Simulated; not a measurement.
# BeHg: a trial structure relaxed

Where does BeHg go from the start given, cinnabar type (P3_221, No. 154)?

Computed with an electronic-structure code (DFT PBE, scalar-relativistic, plane waves, PAW, unless a step's input says otherwise).

### 1 The starting structure

Symmetry: P3_221, No. 154, trigonal system. The conventional cell has a = 3.694 Å, b = 3.694 Å, c = 8.464 Å, α = 90.00°, β = 90.00°, γ = 120.00°. Be (site symmetry 2) is surrounded by 2 Hg at 2.11 Å. Hg (site symmetry 2) is surrounded by 2 Be at 2.11 Å.

Structure file:

```cif
data_structure
_symmetry_space_group_name_H-M 'P3_221'
_symmetry_Int_Tables_number 154
_cell_length_a 3.6945
_cell_length_b 3.6945
_cell_length_c 8.4639
_cell_angle_alpha 90.000
_cell_angle_beta 90.000
_cell_angle_gamma 120.000
_cell_volume 100.05
loop_
_atom_site_label
_atom_site_type_symbol
_atom_site_symmetry_multiplicity
_atom_site_Wyckoff_symbol
_atom_site_fract_x
_atom_site_fract_y
_atom_site_fract_z
_atom_site_occupancy
Be1 Be 3 a 0.71980 0.00000 0.66667 1
Hg1 Hg 3 b 0.48890 0.00000 0.16667 1
```

### 2 A first look at the start

input.yaml

```yaml
crystal:
  lattice:
    - [3.6944931732, 0.0, 0.0]
    - [-1.8472465866, 3.1995249421, 0.0]
    - [0.0, 0.0, 8.4639058969]
  atoms:
    - { symbol: Be, position: [0.7198, 0.0, 0.6666666667] }
    - { symbol: Be, position: [0.0, 0.7198, 0.3333333333] }
    - { symbol: Be, position: [0.2802, 0.2802, 0.0] }
    - { symbol: Hg, position: [0.4889, 0.0, 0.1666666667] }
    - { symbol: Hg, position: [0.0, 0.4889, 0.8333333333] }
    - { symbol: Hg, position: [0.5111, 0.5111, 0.5] }
basis:
  ecutwfc: 420
kpoints:
  mp_grid: { grid: [6, 6, 2] }
hamiltonian:
  xc: pbe
scf:
  occupations: { method: gaussian, width: 0.1 }
  lower_state_search: "off"
output:
  forces: true
  stress: true
  eigenvalues: true
```

On the command line:

```sh
> dft run input.yaml --threads 1 --pin off --max-ram 2560MiB --backend cpu --events-out ev --progress --plain --runs-dir out
```

The log of the run, shortened:

```text
[...]
SCF converged after 6 iterations
Free energy (F): -41713.135693 eV
[...]
E sigma→0 (E₀):  -41713.133972 eV
Entropy (-TS):   -0.003443 eV (-0.574 meV/atom)
Fermi energy:    12.735297 eV
[...]
--- Forces (eV/Å), atoms counted from 1 ---
  atom   1  Be    -0.09519636    -0.00000000     0.00000000
  atom   2  Be     0.04759818    -0.08244247    -0.00000000
  atom   3  Be     0.04759818     0.08244247    -0.00000000
  atom   4  Hg     2.48511621     0.00000000     0.00000000
  atom   5  Hg    -1.24255810     2.15217377     0.00000000
  atom   6  Hg    -1.24255810    -2.15217377    -0.00000000
[...]
--- Stress (GPa, compression-positive) ---
       10.099016       0.000000       0.000000
        0.000000      10.099016       0.000000
        0.000000       0.000000      19.178972
  P = ⅓ Tr σ = 13.1257 GPa (131.257 kbar)
--- Band table (eV; the first three rows and the last of 14) ---
[...]
```

It took 3.5 s on 1 thread of Intel Xeon Platinum 8375C at 2.90GHz (Ice Lake), shared host; peak memory 0.38 GiB.

The probe gives pressure 13.1 GPa, largest force 2.49 eV/Å, gap on this mesh none (metal). Stress or forces are large, so a loose relaxation on a coarse mesh comes first.

### 3 Rough relaxation on the coarse mesh

input.yaml, as its differences from that of step 2:

```diff
@@ -25 +25,6 @@
   eigenvalues: true
+relax:
+  adjacent_minimum: "off"
+  f_tol: 0.04
+  max_steps: 70
+  cell: { stress_tol: 0.4 }
```

On the command line:

```sh
> dft run input.yaml --threads 1 --pin off --max-ram 2560MiB --backend cpu --events-out ev --progress --plain --runs-dir out
```

The log of the run:

```text
Warning: RAYON_NUM_THREADS=1 ignored (pool sized by the plan → 1); use --threads N
Engine: dft, x86_64-unknown-linux-gnu
Pseudopotentials: kind: paw
Pseudopotential: Be, paw, valence charge 2, recommended cutoff 420 eV (normal), Be.paw
Pseudopotential: Hg, paw, valence charge 20, recommended cutoff 420 eV (normal), Hg.paw
Functional definition: PBE
  parameter kappa = 0.804
  parameter beta = 0.06672455060314922
  exchange = pbe_x(kappa = kappa, mu = beta*pi^2/3)
  correlation = pbe_c(beta = beta)
Crystal: 6 atoms, lattice volume = 100.049 Å³
Basis set: ecut = 420 eV, 1997 PW (Γ), exchange–correlation on 50×50×120 points (8 copies of the dense FFT grid, shifted against one another)
Bands: 40, of which v1, the nominal top of the filled ones, is band 33 counted from 1 (32 counted from 0)
Symmetry: 6 space group operations
Space group: P3221 (ITA 154), of the structure as read, at distance tolerance 4.6e-5 Å
k-points: 14 of 72 (time reversal used)
Non-local potential: Be, projectors of the file, l = 0: 2, l = 1: 2, l = 2: 1
Non-local potential: Hg, projectors of the file, l = 0: 3, l = 1: 2, l = 2: 2, l = 3: 1
PAW form: soft (Blöchl's): semilocal exchange-correlation on the pseudo side does not see the compensation charge
PAW one-centre angular grid: Be, 110 points (default); XC on 64 Gauss nodes
PAW one-centre angular grid: Hg, 590 points (default); XC on 64 Gauss nodes
Initial density: superposition of atomic densities (neutral atoms: chi_scale 0, normalization atom), corrected by the library's trained network
Initial wavefunctions: pseudopotential atomic-orbital guess
Functional: x = pbe(κ = 0.804, μ = 0.2195149727645171), c = pbe(β = 0.06672455060314922)
SCF iter   1: F=—  HF=-41713.136242 eV  |F-HF|=—  |Δ(HF+E_count)|=         —  Δρ=2.16e-3  dr2=3.46e-3  ethr=1.77e-3  ⟨swp⟩=8.9  Hψ=2575  notcnv=0
preconditioner: auto → Resta (q_TF=auto, 2.546 Å⁻¹)  ε∞=6.8  [insulator: Δε(μ)=0.220 eV  Ē_g=9.949 eV  σ=0.100 eV  W_gap=0.88  n_scr=36 (ndim 8)  ℏωp=24.1 eV  f_vac=0.000  D(μ)=0.63/eV (n_scr^D=2)  ε∞_Penn≈6.8]
SCF iter   2: F=—  HF=-41713.135805 eV  |F-HF|=—  |Δ(HF+E_count)|=   4.37e-4  Δρ=1.19e-3  dr2=1.07e-3  ethr=5.24e-6  ⟨swp⟩=2.3  Hψ=949  notcnv=0
SCF iter   3: F=—  HF=-41713.135762 eV  |F-HF|=—  |Δ(HF+E_count)|=   4.25e-5  Δρ=3.76e-4  dr2=1.59e-4  ethr=1.62e-6  ⟨swp⟩=2.6  Hψ=814  notcnv=0
SCF iter   4: F=—  HF=-41713.135741 eV  |F-HF|=—  |Δ(HF+E_count)|=   2.09e-5  Δρ=9.63e-5  dr2=9.34e-6  ethr=2.41e-7  ⟨swp⟩=2.4  Hψ=793  notcnv=0
SCF iter   5: F=—  HF=-41713.135693 eV  |F-HF|=—  |Δ(HF+E_count)|=   4.80e-5  Δρ=1.90e-5  dr2=3.19e-7  ethr=1.41e-8  ⟨swp⟩=2.1  Hψ=829  notcnv=0
SCF iter   6: F=-41713.135693 eV  HF=-41713.135693 eV  |F-HF|=2.16e-9  |Δ(HF+E_count)|=   7.21e-8  Δρ=6.17e-6  dr2=3.50e-8  ethr=1.52e-10  ⟨swp⟩=8.1  Hψ=2297  notcnv=0
SCF 1 converged in 6 iterations: F = -41713.135693 eV  dr2 = 3.50e-8
relax step   1: F+E_penalty+E_count = -41713.13569328 eV  Δ(F+E_penalty+E_count) = +0.000e0 eV  max|allowed force component| = 2.485e0 eV/Å  Δτ_max = 0.0000 Å  P = +13.126 GPa  Ω = 100.049 Å³  (6 SCF iters, dr2 threshold 1.00e-7 eV, accepted)
Crystal: 6 atoms, lattice volume = 105.386 Å³
Basis set: ecut = 420 eV, 2045 PW (Γ), exchange–correlation on 50×50×120 points (8 copies of the dense FFT grid, shifted against one another)
Initial density: handed on by an earlier stage of this run
Initial wavefunctions: those handed on with the density
iter 1 solved again at ethr=2.92e-4 eV; its pass at ethr=3.10e-3 eV (dr2=1.93e-1 eV) is discarded
SCF iter   1: F=—  HF=-41714.356363 eV  |F-HF|=—  |Δ(HF+E_count)|=         —  Δρ=1.34e-2  dr2=1.94e-1  ethr=2.92e-4  ⟨swp⟩=1.0  Hψ=2888  notcnv=0
preconditioner: auto → Resta (q_TF=auto, 2.524 Å⁻¹)  ε∞=6.9  [insulator: Δε(μ)=0.294 eV  Ē_g=9.685 eV  σ=0.100 eV  W_gap=0.96  n_scr=36 (ndim 8)  ℏωp=23.4 eV  f_vac=0.000  D(μ)=0.49/eV (n_scr^D=2)  ε∞_Penn≈6.9]
SCF iter   2: F=—  HF=-41714.310184 eV  |F-HF|=—  |Δ(HF+E_count)|=   4.62e-2  Δρ=6.63e-3  dr2=3.71e-2  ethr=2.92e-4  ⟨swp⟩=2.5  Hψ=924  notcnv=0
SCF iter   3: F=—  HF=-41714.302914 eV  |F-HF|=—  |Δ(HF+E_count)|=   7.27e-3  Δρ=1.75e-3  dr2=2.44e-3  ethr=5.62e-5  ⟨swp⟩=2.0  Hψ=834  notcnv=0
SCF iter   4: F=—  HF=-41714.302652 eV  |F-HF|=—  |Δ(HF+E_count)|=   2.62e-4  Δρ=2.09e-4  dr2=4.72e-5  ethr=3.70e-6  ⟨swp⟩=2.0  Hψ=795  notcnv=0  defer=1
SCF iter   5: F=—  HF=-41714.302700 eV  |F-HF|=—  |Δ(HF+E_count)|=   4.77e-5  Δρ=5.37e-5  dr2=2.39e-6  ethr=7.14e-8  ⟨swp⟩=2.0  Hψ=830  notcnv=0  defer=1
SCF iter   6: F=-41714.302700 eV  HF=-41714.302700 eV  |F-HF|=2.63e-8  |Δ(HF+E_count)|=   1.34e-7  Δρ=9.62e-6  dr2=1.21e-7  ethr=9.09e-10  ⟨swp⟩=8.1  Hψ=2375  notcnv=0
SCF 2 converged in 6 iterations: F = -41714.302700 eV  dr2 = 1.21e-7
relax step   2: F+E_penalty+E_count = -41714.30269970 eV  Δ(F+E_penalty+E_count) = -1.167e0 eV  max|allowed force component| = 1.212e0 eV/Å  Δτ_max = 0.1434 Å  P = +3.764 GPa  Ω = 105.386 Å³  energy of the carried Pulay correction = -1.640e-3 eV  (6 SCF iters, dr2 threshold 6.00e-7 eV, accepted)
Crystal: 6 atoms, lattice volume = 101.814 Å³
Basis set: ecut = 420 eV, 1975 PW (Γ), exchange–correlation on 50×50×120 points (8 copies of the dense FFT grid, shifted against one another)
iter 1 solved again at ethr=9.45e-5 eV; its pass at ethr=3.10e-3 eV (dr2=6.24e-2 eV) is discarded
SCF iter   1: F=—  HF=-41714.855483 eV  |F-HF|=—  |Δ(HF+E_count)|=         —  Δρ=1.14e-2  dr2=6.04e-2  ethr=9.45e-5  ⟨swp⟩=1.0  Hψ=2798  notcnv=0
preconditioner: auto → Resta (q_TF=auto, 2.538 Å⁻¹)  ε∞=7.2  [insulator: Δε(μ)=0.145 eV  Ē_g=9.561 eV  σ=0.100 eV  W_gap=0.68  n_scr=36 (ndim 8)  ℏωp=23.8 eV  f_vac=0.000  D(μ)=1.80/eV (n_scr^D=4)  ε∞_Penn≈7.2]
SCF iter   2: F=—  HF=-41714.852426 eV  |F-HF|=—  |Δ(HF+E_count)|=   3.06e-3  Δρ=6.39e-3  dr2=1.87e-2  ethr=9.15e-5  ⟨swp⟩=1.0  Hψ=560  notcnv=0
SCF iter   3: F=—  HF=-41714.853864 eV  |F-HF|=—  |Δ(HF+E_count)|=   1.44e-3  Δρ=6.88e-4  dr2=4.31e-4  ethr=2.84e-5  ⟨swp⟩=2.1  Hψ=852  notcnv=0
SCF iter   4: F=—  HF=-41714.854016 eV  |F-HF|=—  |Δ(HF+E_count)|=   1.52e-4  Δρ=1.96e-4  dr2=3.46e-5  ethr=6.52e-7  ⟨swp⟩=2.0  Hψ=889  notcnv=0
SCF iter   5: F=—  HF=-41714.854014 eV  |F-HF|=—  |Δ(HF+E_count)|=   2.19e-6  Δρ=4.77e-5  dr2=1.86e-6  ethr=5.25e-8  ⟨swp⟩=2.0  Hψ=917  notcnv=0
SCF iter   6: F=-41714.854014 eV  HF=-41714.854014 eV  |F-HF|=1.34e-7  |Δ(HF+E_count)|=   5.60e-8  Δρ=1.36e-5  dr2=2.40e-7  ethr=9.09e-10  ⟨swp⟩=5.6  Hψ=2247  notcnv=0
SCF 3 converged in 6 iterations: F = -41714.854014 eV  dr2 = 2.40e-7
relax step   3: F+E_penalty+E_count = -41714.85401371 eV  Δ(F+E_penalty+E_count) = -5.513e-1 eV  max|allowed force component| = 6.572e-1 eV/Å  Δτ_max = 0.1971 Å  P = +2.495 GPa  Ω = 101.814 Å³  energy of the carried Pulay correction = -5.520e-4 eV  (6 SCF iters, dr2 threshold 6.00e-7 eV, accepted)
[... from here on, the SCF cycles and remarks between the steps are left out ...]
relax step   4: F+E_penalty+E_count = -41715.05887928 eV  Δ(F+E_penalty+E_count) = -2.049e-1 eV  max|allowed force component| = 2.178e-1 eV/Å  Δτ_max = 0.1949 Å  P = +2.367 GPa  Ω = 100.106 Å³  energy of the carried Pulay correction = -1.821e-5 eV  (6 SCF iters, dr2 threshold 6.00e-7 eV, accepted)
relax step   5: F+E_penalty+E_count = -41715.13926343 eV  Δ(F+E_penalty+E_count) = -8.038e-2 eV  max|allowed force component| = 1.708e-1 eV/Å  Δτ_max = 0.0134 Å  P = +1.128 GPa  Ω = 100.482 Å³  energy of the carried Pulay correction = -1.366e-4 eV  (5 SCF iters, dr2 threshold 6.00e-7 eV, accepted)
relax step   6: F+E_penalty+E_count = -41715.16564964 eV  Δ(F+E_penalty+E_count) = -2.639e-2 eV  max|allowed force component| = 8.288e-2 eV/Å  Δτ_max = 0.0733 Å  P = +0.410 GPa  Ω = 100.610 Å³  energy of the carried Pulay correction = -1.765e-4 eV  (5 SCF iters, dr2 threshold 6.00e-7 eV, accepted)
relax step   7: F+E_penalty+E_count = -41715.20621145 eV  Δ(F+E_penalty+E_count) = -4.056e-2 eV  max|allowed force component| = 2.274e-2 eV/Å  Δτ_max = 0.1754 Å  P = -0.690 GPa  Ω = 101.759 Å³  energy of the carried Pulay correction = -5.352e-4 eV  (6 SCF iters, dr2 threshold 6.00e-7 eV, accepted)
relax step   8: F+E_penalty+E_count = -41715.19323616 eV  Δ(F+E_penalty+E_count) = +1.298e-2 eV  max|allowed force component| = 1.051e-1 eV/Å  Δτ_max = 0.1186 Å  P = +0.782 GPa  Ω = 99.525 Å³  energy of the carried Pulay correction = +1.657e-4 eV  (6 SCF iters, dr2 threshold 6.00e-7 eV, rejected (line search))
relax step   9: F+E_penalty+E_count = -41715.21123080 eV  Δ(F+E_penalty+E_count) = -5.019e-3 eV  max|allowed force component| = 2.148e-3 eV/Å  Δτ_max = 0.0298 Å  P = +0.044 GPa  Ω = 100.542 Å³  energy of the carried Pulay correction = -1.552e-4 eV  (7 SCF iters, accepted)
relax step  10: F+E_penalty+E_count = -41715.22464450 eV  Δ(F+E_penalty+E_count) = -1.341e-2 eV  max|allowed force component| = 2.149e-3 eV/Å  Δτ_max = 0.0000 Å  P = +0.311 GPa  Ω = 100.542 Å³  stress off target by 7.93e-1 GPa  SCF on the basis re-selected at this cell (its energy is not comparable with the rows above)  (5 SCF iters)
relax step  11: F+E_penalty+E_count = -41715.22651958 eV  Δ(F+E_penalty+E_count) = -1.875e-3 eV  max|allowed force component| = 3.984e-4 eV/Å  Δτ_max = 0.0021 Å  P = +0.004 GPa  Ω = 100.900 Å³  energy of the carried Pulay correction = -1.105e-4 eV  (4 SCF iters, dr2 threshold 6.00e-7 eV, accepted)
iter 1 solved again at ethr=5.91e-8 eV; its pass at ethr=3.10e-3 eV (dr2=3.90e-5 eV) is discarded
SCF iter   1: F=—  HF=-41715.226614 eV  |F-HF|=—  |Δ(HF+E_count)|=         —  Δρ=1.02e-4  dr2=5.08e-7  ethr=5.91e-8  ⟨swp⟩=3.1  Hψ=3870  notcnv=0
preconditioner: auto → Kerker (q_TF=auto, 2.542 Å⁻¹)  [metal: Δε(μ)=0.137 eV  Ē_g=9.562 eV  σ=0.100 eV  W_gap=0.48  n_scr=36 (ndim 8)  ℏωp=24.0 eV  f_vac=0.000  D(μ)=2.31/eV (n_scr^D=6)]
SCF iter   2: F=—  HF=-41715.226610 eV  |F-HF|=—  |Δ(HF+E_count)|=   4.13e-6  Δρ=5.19e-5  dr2=1.93e-7  ethr=7.69e-10  ⟨swp⟩=1.4  Hψ=566  notcnv=0
SCF iter   3: F=—  HF=-41715.226624 eV  |F-HF|=—  |Δ(HF+E_count)|=   1.39e-5  Δρ=3.80e-6  dr2=1.33e-8  ethr=2.93e-10  ⟨swp⟩=1.8  Hψ=640  notcnv=0
SCF iter   4: F=-41715.226624 eV  HF=-41715.226624 eV  |F-HF|=5.49e-9  |Δ(HF+E_count)|=   3.43e-8  Δρ=1.26e-6  dr2=9.13e-10  ethr=5.82e-12  ⟨swp⟩=5.6  Hψ=2025  notcnv=0
SCF 12 converged in 4 iterations: F = -41715.226624 eV  dr2 = 9.13e-10
relax step  12: F+E_penalty+E_count = -41715.22662421 eV  Δ(F+E_penalty+E_count) = -1.046e-4 eV  max|allowed force component| = 3.758e-4 eV/Å  Δτ_max = 0.0000 Å  P = +0.003 GPa  Ω = 100.900 Å³  stress off target by 9.02e-2 GPa  SCF on the basis re-selected at this cell (its energy is not comparable with the rows above)  (4 SCF iters)
basis re-selected at this cell: Δ(F+E_penalty+E_count) = -1.046e-4 eV, ΔP = -0.002 GPa vs the last step (what re-selecting the basis moved, of the pressure what is left beyond the Pulay correction that the steps carried, after the strain that the cell walked since its last selection, with what the two solves' SCF thresholds leave and, on support functions, any second-order correction that the steps lacked; it is no measure of the basis error at this ecutwfc). This SCF's stress stands 9.02e-2 GPa from its target on what of the cell is left free (relax.cell.stress_tol is 4.00e-1 GPa) and its largest allowed force component is 3.76e-4 eV/Å (relax.f_tol is 4.00e-2 eV/Å): within both
SCF converged after 4 iterations
Free energy (F): -41715.226624 eV
Harris-Foulkes:  -41715.226624 eV  (|F-HF|=5.49e-9)
Internal energy: -41715.215099 eV  (E = F + TS)
E sigma→0 (E₀):  -41715.220861 eV
Entropy (-TS):   -0.011526 eV (-1.921 meV/atom)
Fermi energy:    12.744288 eV
--- Per-component energies (eV) ---
  E_band       = -1289.693844
  E_kinetic    = 1862.962351
  E_local      = -8639.727968  (includes V_loc(G=0)·N_el)
  E_nonlocal   = 223.067442
  E_hartree    = 3717.829968
  E_xc         = -719.743943
  E_vxc        = -848.636153  (∫ρ·V_xc dr)
  E_paw        = -30007.307693  (= ΣΔE_a)
  E_vpaw       = -1323.021178  (= ΣTr[D̂ρ^β])
  E_aug_tail   = 0.002787  (compensation charges beyond the density's cutoff)
  E_ewald      = -8152.298043
  E_smearing   = -0.011526  (= −TS)
  E_closure    = -0.000000  (closes the sum)
  Σ components = -41715.226624   (vs F -41715.226624, Δ=0.00e0)
--- Forces (eV/Å), atoms counted from 1 ---
  atom   1  Be    -0.00033854     0.00000000    -0.00000000
  atom   2  Be     0.00016927    -0.00029318     0.00000000
  atom   3  Be     0.00016927     0.00029318    -0.00000000
  atom   4  Hg    -0.00037575     0.00000000     0.00000000
  atom   5  Hg     0.00018788    -0.00032541     0.00000000
  atom   6  Hg     0.00018788     0.00032541    -0.00000000
  max |Σ_I F_I| component: 5.42e-20 eV/Å
--- Stress (GPa, compression-positive) ---
       -0.040899       0.000000      -0.000000
        0.000000      -0.040899      -0.000000
       -0.000000      -0.000000       0.090160
  P = ⅓ Tr σ = 0.0028 GPa (0.028 kbar)
--- Band table (eV; the first three rows and the last of 14) ---
  k-point 0: bands = ["-103.0368", "-103.0368", "-103.0368", "-51.4592", "-51.4592", "-51.4570", "-51.4370", "-51.4369", "-51.4369", "-51.4369", "-51.4367", "-51.4367", "2.7735", "3.8656", "3.8656", "4.7314", "4.8291", "4.8291", "4.8291", "4.8291", "4.9840", "4.9840", "5.2106", "5.2106", "5.2256", "5.2256", "5.3763", "5.3763", "5.3763", "5.3763", "9.8635", "9.8635", "14.5615", "17.2616", "17.2616", "18.3682", "18.3687", "18.3687", "18.3692", "20.9721"]
  k-point 1: bands = ["-103.0368", "-103.0368", "-103.0368", "-51.4599", "-51.4578", "-51.4578", "-51.4370", "-51.4370", "-51.4368", "-51.4368", "-51.4368", "-51.4368", "3.1467", "3.1467", "4.0378", "4.7473", "4.7473", "4.7737", "4.7737", "4.9374", "4.9374", "4.9374", "4.9374", "5.2581", "5.2581", "5.2581", "5.2582", "5.4405", "5.4405", "6.8074", "7.4020", "12.8621", "12.8621", "17.5843", "17.5844", "17.5844", "17.5845", "18.9473", "18.9473", "21.2418"]
  k-point 2: bands = ["-103.0368", "-103.0367", "-103.0367", "-51.4589", "-51.4588", "-51.4570", "-51.4397", "-51.4396", "-51.4395", "-51.4378", "-51.4376", "-51.4375", "3.2525", "4.2052", "4.2833", "4.6716", "4.7048", "4.7848", "4.9203", "4.9353", "4.9525", "4.9709", "5.0202", "5.0523", "5.1232", "5.1836", "5.3323", "5.4373", "5.7132", "5.7805", "10.3396", "10.4501", "14.9523", "15.3695", "16.2609", "16.4937", "17.0648", "17.3001", "18.4322", "19.2901"]
  k-point 13: bands = ["-103.0365", "-103.0365", "-103.0365", "-51.4573", "-51.4573", "-51.4573", "-51.4448", "-51.4448", "-51.4448", "-51.4445", "-51.4445", "-51.4445", "4.3947", "4.3948", "4.3948", "4.6754", "4.6754", "4.6755", "4.9586", "4.9586", "4.9586", "5.0824", "5.0824", "5.0824", "5.4980", "5.4980", "5.4980", "8.9486", "8.9486", "8.9489", "10.4350", "10.4350", "10.4352", "12.8694", "12.8702", "12.8702", "13.6102", "13.6105", "13.6105", "18.9814"]
--- Relaxed structure (10 steps of the walk, 9 accepted, 2 SCFs on fresh bases) ---
  F+E_penalty+E_count = -41715.22662421 eV   max|allowed force component| = 3.758e-4 eV/Å   (the final SCF, on the basis selected at the relaxed cell)
  cell:  # Å, volume = 100.9001 Å³
    - [3.434315418886234, -2.534070603621289e-32, 4.5790782095749796e-17]
    - [-1.717157709443117, 2.9742043973640744, -2.2895391047874898e-17]
    - [1.0490447604972784e-16, -2.5022390209996834e-32, 9.87826412226794]
  atoms:
    - { symbol: Be, position: [0.6667108206343909, -2.4172261935822947e-18, 0.6666666666666665] }
    - { symbol: Be, position: [4.532916314392514e-17, 0.666710820634391, 0.33333333333333326] }
    - { symbol: Be, position: [0.333289179365609, 0.333289179365609, 1.4853871307096147e-18] }
    - { symbol: Hg, position: [0.6667002884633043, -2.417226193582303e-18, 0.16666666666666663] }
    - { symbol: Hg, position: [-2.5454970218331715e-17, 0.6667002884633043, 0.8333333333333331] }
    - { symbol: Hg, position: [0.3332997115366956, 0.3332997115366957, 0.49999999999999994] }
```

Run time: 45 s. Hardware: 1 thread of Intel Xeon Platinum 8375C at 2.90GHz (Ice Lake), shared host; peak memory 0.4 GiB.

Step by step:

| step | E - E(step 1) (eV/cell) | largest force component (eV/Å) | pressure (GPa) | volume (Å³) |
| --- | --- | --- | --- | --- |
| 1 | 0.0000 | 2.4851 | 13.13 | 100.05 |
| 2 | -1.1670 | 1.2118 | 3.76 | 105.39 |
| 3 | -1.7183 | 0.6572 | 2.49 | 101.81 |
| 4 | -1.9232 | 0.2178 | 2.37 | 100.11 |
| 5 | -2.0036 | 0.1708 | 1.13 | 100.48 |
| 6 | -2.0300 | 0.0829 | 0.41 | 100.61 |
| 7 | -2.0705 | 0.0227 | -0.69 | 101.76 |
| 8 | -2.0575 | 0.1051 | 0.78 | 99.52 |
| 9 | -2.0755 | 0.0021 | 0.04 | 100.54 |
| 10 | -2.0890 | 0.0021 | 0.31 | 100.54 |
| 11 | -2.0908 | 0.0004 | 0.00 | 100.90 |
| 12 | -2.0909 | 0.0004 | 0.00 | 100.90 |

Step 1 is the start. Steps 10, 12 each repeat the geometry before them on a plane-wave basis chosen anew, so the energy can jump there without any move. Step 8 was tried and not accepted.

|  | before | after | change |
| --- | --- | --- | --- |
| a (Å) | 3.694 | 3.434 | -7.0 % |
| b (Å) | 3.694 | 3.434 | -7.0 % |
| c (Å) | 8.464 | 9.878 | +16.7 % |
| volume (Å³/atom) | 16.67 | 16.82 | +0.9 % |
| shortest distance (Å) | 2.111 | 2.577 | +22.1 % |
| space group (0.01 Å) | P3_221 | R-3m | changed |

(Continued in part 2 of 2.)
